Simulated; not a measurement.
# Al15BN16 (wurtzite Al15BN16): relaxing cell and atoms and relaxing the atoms, part 2 of 2

The task, for Al15BN16 (wurtzite Al15BN16): 5 runs in a chain (relaxing cell and atoms and relaxing the atoms).

DFT PBE, scalar-relativistic, plane waves, PAW. Earlier steps stand in the parts before.

## (3) Relaxing the atoms

It takes the final geometry of step 2.

File input.yaml:

```yaml
crystal:
  lattice:
    - [6.2003570418, 0.0, 0.0]
    - [-3.1001785209, 5.3696667107, 0.0]
    - [0.0, 0.0, 9.9304998669]
  atoms:
    - { symbol: Al, position: [0.3318786059, 0.1681213941, 0.2436341634] }
    - { symbol: Al, position: [0.1666666667, 0.3333333333, 0.4991498579] }
    - { symbol: Al, position: [0.3299990213, 0.1700009787, 0.7550289118] }
    - { symbol: Al, position: [0.1621807995, 0.8310903997, 0.0007873152] }
    - { symbol: Al, position: [0.3318786059, 0.6637572119, 0.2436341634] }
    - { symbol: Al, position: [0.1690167932, 0.8345083966, 0.4998491444] }
    - { symbol: Al, position: [0.3299990213, 0.6599980427, 0.7550289118] }
    - { symbol: Al, position: [0.6689096003, 0.3378192005, 0.0007873152] }
    - { symbol: Al, position: [0.8362427881, 0.1681213941, 0.2436341634] }
    - { symbol: Al, position: [0.6654916034, 0.3309832068, 0.4998491444] }
    - { symbol: Al, position: [0.8400019573, 0.1700009787, 0.7550289118] }
    - { symbol: Al, position: [0.6689096003, 0.8310903997, 0.0007873152] }
    - { symbol: Al, position: [0.8333333333, 0.6666666667, 0.2519557557] }
    - { symbol: Al, position: [0.6654916034, 0.8345083966, 0.4998491444] }
    - { symbol: Al, position: [0.8333333333, 0.6666666667, 0.7494161771] }
    - { symbol: B, position: [0.1666666667, 0.3333333333, 0.0063378585] }
    - { symbol: "N", position: [0.1666666667, 0.3333333333, 0.1692163499] }
    - { symbol: "N", position: [0.3323314753, 0.1676685247, 0.436796524] }
    - { symbol: "N", position: [0.1666666667, 0.3333333333, 0.688430047] }
    - { symbol: "N", position: [0.3176333208, 0.1823666792, 0.9489149167] }
    - { symbol: "N", position: [0.1648663662, 0.8324331831, 0.1907056726] }
    - { symbol: "N", position: [0.3323314753, 0.6646629506, 0.436796524] }
    - { symbol: "N", position: [0.1701755503, 0.8350877751, 0.693745675] }
    - { symbol: "N", position: [0.3176333208, 0.6352666416, 0.9489149167] }
    - { symbol: "N", position: [0.6675668169, 0.3351336338, 0.1907056726] }
    - { symbol: "N", position: [0.8353370494, 0.1676685247, 0.436796524] }
    - { symbol: "N", position: [0.6649122249, 0.3298244497, 0.693745675] }
    - { symbol: "N", position: [0.8647333584, 0.1823666792, 0.9489149167] }
    - { symbol: "N", position: [0.6675668169, 0.8324331831, 0.1907056726] }
    - { symbol: "N", position: [0.8333333333, 0.6666666667, 0.4436341907] }
    - { symbol: "N", position: [0.6649122249, 0.8350877751, 0.693745675] }
    - { symbol: "N", position: [0.8333333333, 0.6666666667, 0.9394727937] }
scf:
  occupations: { method: fixed }
output:
  forces: true
  stress: true
  eigenvalues: true
  polarization: { axes: [b3], string_points: 8 }
hamiltonian:
  xc: pbe
kpoints:
  mp_grid: { grid: [4, 4, 3] }
relax:
  f_tol: 0.004
```

Command:

```console
> dft run input.yaml --threads 8 --pin off --max-ram 20480MiB --backend cpu --events-out ev --progress --plain --runs-dir out
```

The log of the run, cut to the lines that bear on the results:

```text
Warning: output.stress: scf.convergence.dr2_threshold = 1.6e-8 eV (the default of a walk held to its f_tol) is looser than the 3.2e-9 eV advised for a printed stress (1e-10 eV for each atom of the cell: 32). What an SCF threshold leaves in a stress goes as its square root, and in the free [...]
Warning: RAYON_NUM_THREADS=8 ignored (pool sized by the plan → 8); use --threads N
[...]
Pseudopotentials: kind: paw
Pseudopotential: Al, paw, valence charge 3, recommended cutoff 420 eV (normal), Al.paw
Pseudopotential: B, paw, valence charge 3, recommended cutoff 420 eV (normal), B.paw
Pseudopotential: N, paw, valence charge 5, recommended cutoff 420 eV (normal), N.paw
Functional definition: PBE
[...]
Crystal: 32 atoms, lattice volume = 330.625 Å³
Basis set: ecut = 420 eV, 6483 PW (Γ), exchange–correlation on 90×90×144 points (8 copies of the dense FFT grid, shifted against one another)
Bands: 96, of which v1, the nominal top of the filled ones, is band 64 counted from 1 (63 counted from 0)
Symmetry: 6 space group operations
[...]
    - { symbol: N, position: [0.6649122248666667, 0.32982444973333336, 0.6937456750000001] }
    - { symbol: N, position: [0.8647333584, 0.18236667920000002, 0.9489149167000003] }
    - { symbol: N, position: [0.6675668169, 0.8324331831000001, 0.19070567260000001] }
    - { symbol: N, position: [0.8333333333333334, 0.6666666666666667, 0.44363419070000004] }
    - { symbol: N, position: [0.6649122248666668, 0.8350877751333333, 0.6937456750000001] }
    - { symbol: N, position: [0.8333333333333334, 0.6666666666666667, 0.9394727937000001] }
--- Formal polarisation (Berry phase): one branch of a lattice of values; only differences between neighbouring runs are physical ---
  axis  mesh            electronic          ionic      p = total  spread (rad)  least overlap  resolved gap  δp at fixed H ≤   (phases in cycles; p mod 1; gap in eV; gap and δp judge the states as solved, not the mesh's step, its correction or the SCF's stop)
  b3    4×4×8          -0.44176580    63.27048349    62.82871769      0.069603         0.9900        3.7260           3.0e-6
  quantum along a1:   0.01875347 e/Å² =    30.046366 µC/cm²
  quantum along a2:   0.01875347 e/Å² =    30.046366 µC/cm²
  quantum along a3:   0.03003558 e/Å² =    48.122299 µC/cm²
```

Wall time 9.8 s (8 threads of AMD EPYC 9R45 (Zen 5), shared host); peak memory 2 GiB.

Relaxation path:

| step | energy from step 1 (eV/cell) | largest force component (eV/Å) |
| --- | --- | --- |
| 1 | 0.0000 | 0.0009 |
| 2 | 0.0000 | 0.0009 |

Step 1 is the start.

## (4) Relaxing the atoms

It takes the final geometry of step 3: the cell is strained.

Changes to input.yaml since step 3:

```diff
@@ -4,3 +4,3 @@
     - [-3.1001785209, 5.3696667107, 0.0]
-    - [0.0, 0.0, 9.9304998669]
+    - [0.0, 0.0, 9.9801523662]
   atoms:
```

Command:

```console
> dft run input.yaml --threads 8 --pin off --max-ram 20480MiB --backend cpu --events-out ev --progress --plain --runs-dir out
```

The log of the run, cut to the lines that bear on the results:

```text
Warning: output.stress: scf.convergence.dr2_threshold = 1.6e-8 eV (the default of a walk held to its f_tol) is looser than the 3.2e-9 eV advised for a printed stress (1e-10 eV for each atom of the cell: 32). What an SCF threshold leaves in a stress goes as its square root, and in the free [...]
Warning: RAYON_NUM_THREADS=8 ignored (pool sized by the plan → 8); use --threads N
[...]
[... 5 set-up lines as earlier in the session ...]
[...]
Crystal: 32 atoms, lattice volume = 332.278 Å³
Basis set: ecut = 420 eV, 6507 PW (Γ), exchange–correlation on 90×90×144 points (8 copies of the dense FFT grid, shifted against one another)
Bands: 96, of which v1, the nominal top of the filled ones, is band 64 counted from 1 (63 counted from 0)
[... 1 set-up line as earlier in the session ...]
[...]
    - { symbol: N, position: [0.6649660063871449, 0.3299320127742897, 0.6934877594121177] }
    - { symbol: N, position: [0.8646388646352278, 0.18231943231761388, 0.9486903851142086] }
    - { symbol: N, position: [0.6675683385589617, 0.8324316614410383, 0.19050724150215942] }
    - { symbol: N, position: [0.8333333333333333, 0.6666666666666666, 0.44331124683046746] }
    - { symbol: N, position: [0.6649660063871449, 0.8350339936128551, 0.6934877594121177] }
    - { symbol: N, position: [0.8333333333333333, 0.6666666666666666, 0.9393226363457917] }
--- Formal polarisation (Berry phase): one branch of a lattice of values; only differences between neighbouring runs are physical ---
  axis  mesh            electronic          ionic      p = total  spread (rad)  least overlap  resolved gap  δp at fixed H ≤   (phases in cycles; p mod 1; gap in eV; gap and δp judge the states as solved, not the mesh's step, its correction or the SCF's stop)
  b3    4×4×8          -0.42053836    63.26347067    62.84293231      0.065212         0.9899        3.7370           3.1e-6
  quantum along a1:   0.01866017 e/Å² =    29.896882 µC/cm²
  quantum along a2:   0.01866017 e/Å² =    29.896882 µC/cm²
  quantum along a3:   0.03003558 e/Å² =    48.122299 µC/cm²
```

Run time: 14 s. Hardware: 8 threads of AMD EPYC 9R45 (Zen 5), shared host; peak memory 2 GiB.

Relaxation path:

| step | energy from step 1 (eV/cell) | largest force component (eV/Å) |
| --- | --- | --- |
| 1 | 0.0000 | 0.0731 |
| 2 | -0.0010 | 0.0504 |
| 3 | -0.0019 | 0.0236 |
| 4 | -0.0020 | 0.0198 |
| 5 | -0.0020 | 0.0014 |
| 6 | -0.0020 | 0.0014 |

Step 1 is the start.

## (5) Relaxing the atoms

It takes the final geometry of step 3: the cell is strained.

Changes to input.yaml since step 4:

```diff
@@ -4,3 +4,3 @@
     - [-3.1001785209, 5.3696667107, 0.0]
-    - [0.0, 0.0, 9.9801523662]
+    - [0.0, 0.0, 9.8808473676]
   atoms:
```

Command:

```console
> dft run input.yaml --threads 8 --pin off --max-ram 20480MiB --backend cpu --events-out ev --progress --plain --runs-dir out
```

The log of the run, cut to the lines that bear on the results:

```text
Warning: output.stress: scf.convergence.dr2_threshold = 1.6e-8 eV (the default of a walk held to its f_tol) is looser than the 3.2e-9 eV advised for a printed stress (1e-10 eV for each atom of the cell: 32). What an SCF threshold leaves in a stress goes as its square root, and in the free [...]
Warning: RAYON_NUM_THREADS=8 ignored (pool sized by the plan → 8); use --threads N
[...]
[... 5 set-up lines as earlier in the session ...]
[...]
Crystal: 32 atoms, lattice volume = 328.971 Å³
Basis set: ecut = 420 eV, 6459 PW (Γ), exchange–correlation on 90×90×144 points (8 copies of the dense FFT grid, shifted against one another)
Bands: 96, of which v1, the nominal top of the filled ones, is band 64 counted from 1 (63 counted from 0)
[... 1 set-up line as earlier in the session ...]
[...]
    - { symbol: N, position: [0.6648575290956573, 0.3297150581913147, 0.694022804604803] }
    - { symbol: N, position: [0.8648539085723431, 0.18242695428617153, 0.9491566411584224] }
    - { symbol: N, position: [0.6675643891208138, 0.8324356108791863, 0.1909101745108343] }
    - { symbol: N, position: [0.8333333333333333, 0.6666666666666666, 0.4439702847244674] }
    - { symbol: N, position: [0.6648575290956573, 0.8351424709043426, 0.694022804604803] }
    - { symbol: N, position: [0.8333333333333333, 0.6666666666666666, 0.9396388870270042] }
--- Formal polarisation (Berry phase): one branch of a lattice of values; only differences between neighbouring runs are physical ---
  axis  mesh            electronic          ionic      p = total  spread (rad)  least overlap  resolved gap  δp at fixed H ≤   (phases in cycles; p mod 1; gap in eV; gap and δp judge the states as solved, not the mesh's step, its correction or the SCF's stop)
  b3    4×4×8          -0.46464627    63.27787767    62.81323140      0.073959         0.9901        3.7113           3.0e-6
  quantum along a1:   0.01884771 e/Å² =    30.197353 µC/cm²
  quantum along a2:   0.01884771 e/Å² =    30.197353 µC/cm²
  quantum along a3:   0.03003558 e/Å² =    48.122299 µC/cm²
```

Run time: 14 s. Hardware: 8 threads of AMD EPYC 9R45 (Zen 5), shared host; peak memory 2 GiB.

Step by step:

```csv
step,E - E(step 1) (eV/cell),largest force component (eV/Å)
1,0.0000,0.0787
2,-0.0011,0.0538
3,-0.0022,0.0267
4,-0.0022,0.0253
5,-0.0023,0.0018
6,-0.0023,0.0018
```

Step 1 is the start.

## (6) Relaxing the atoms

It takes the final geometry of step 3: the cell is strained.

Changes to input.yaml since step 5:

```diff
@@ -2,5 +2,5 @@
   lattice:
-    - [6.2003570418, 0.0, 0.0]
-    - [-3.1001785209, 5.3696667107, 0.0]
-    - [0.0, 0.0, 9.8808473676]
+    - [6.231358827, 0.0, 0.0]
+    - [-3.1156794135, 5.3965150443, 0.0]
+    - [0.0, 0.0, 9.9304998669]
   atoms:
```

Command:

```console
> dft run input.yaml --threads 8 --pin off --max-ram 20480MiB --backend cpu --events-out ev --progress --plain --runs-dir out
```

The log of the run, cut to the lines that bear on the results:

```text
Warning: output.stress: scf.convergence.dr2_threshold = 1.6e-8 eV (the default of a walk held to its f_tol) is looser than the 3.2e-9 eV advised for a printed stress (1e-10 eV for each atom of the cell: 32). What an SCF threshold leaves in a stress goes as its square root, and in the free [...]
Warning: RAYON_NUM_THREADS=8 ignored (pool sized by the plan → 8); use --threads N
[...]
[... 5 set-up lines as earlier in the session ...]
[...]
Crystal: 32 atoms, lattice volume = 333.939 Å³
Basis set: ecut = 420 eV, 6549 PW (Γ), exchange–correlation on 90×90×144 points (8 copies of the dense FFT grid, shifted against one another)
Bands: 96, of which v1, the nominal top of the filled ones, is band 64 counted from 1 (63 counted from 0)
[... 1 set-up line as earlier in the session ...]
[...]
    - { symbol: N, position: [0.6649392240529106, 0.32987844810582123, 0.693977523868329] }
    - { symbol: N, position: [0.8646502002102582, 0.1823251001051291, 0.9490657083126166] }
    - { symbol: N, position: [0.6675642151123413, 0.8324357848876588, 0.1908847948108389] }
    - { symbol: N, position: [0.8333333333333333, 0.6666666666666666, 0.443791191226238] }
    - { symbol: N, position: [0.6649392240529106, 0.8350607759470895, 0.693977523868329] }
    - { symbol: N, position: [0.8333333333333333, 0.6666666666666666, 0.9397429870828552] }
--- Formal polarisation (Berry phase): one branch of a lattice of values; only differences between neighbouring runs are physical ---
  axis  mesh            electronic          ionic      p = total  spread (rad)  least overlap  resolved gap  δp at fixed H ≤   (phases in cycles; p mod 1; gap in eV; gap and δp judge the states as solved, not the mesh's step, its correction or the SCF's stop)
  b3    4×4×8          -0.45834990    63.27652788    62.81817798      0.069758         0.9897        3.6485           3.1e-6
  quantum along a1:   0.01866017 e/Å² =    29.896882 µC/cm²
  quantum along a2:   0.01866017 e/Å² =    29.896882 µC/cm²
  quantum along a3:   0.02973746 e/Å² =    47.644661 µC/cm²
```

Wall time 14 s (8 threads of AMD EPYC 9R45 (Zen 5), shared host); peak memory 2 GiB.

Step by step:

| step | energy from step 1 (eV/cell) | largest force component (eV/Å) |
| --- | --- | --- |
| 1 | 0.0000 | 0.0674 |
| 2 | -0.0009 | 0.0539 |
| 3 | -0.0017 | 0.0131 |
| 4 | -0.0017 | 0.0050 |
| 5 | -0.0017 | 0.0015 |

Step 1 is the start.

## (7) The runs side by side

This closing draws on all 2 parts.

| step | volume (Å³/atom) | pressure (GPa) | energy above the lowest (meV/atom) | gap on the mesh (eV) | time |
| --- | --- | --- | --- | --- | --- |
| 2 | 10.33 | 0.0 | 0.0 | 3.73 | 16 s |
| 3 | 10.33 | 0.0 | 0.0 | 3.73 | 9.8 s |
| 4 | 10.38 | -0.9 | 0.3 | 3.74 | 14 s |
| 5 | 10.28 | 1.0 | 0.3 | 3.71 | 14 s |
| 6 | 10.44 | -2.0 | 0.8 | 3.65 | 14 s |

| quantity | value |
| --- | --- |
| relaxed cell, step 2 | a = 6.200 Å, b = 6.200 Å, c = 9.930 Å, α = 90.00°, β = 90.00°, γ = 120.00° |

What this shows: The values hold for the settings typed; their convergence was not tested in this session.

The gaps are Kohn-Sham values of a semilocal functional, not quasiparticle or optical gaps. Such gaps usually fall short of the measured ones.
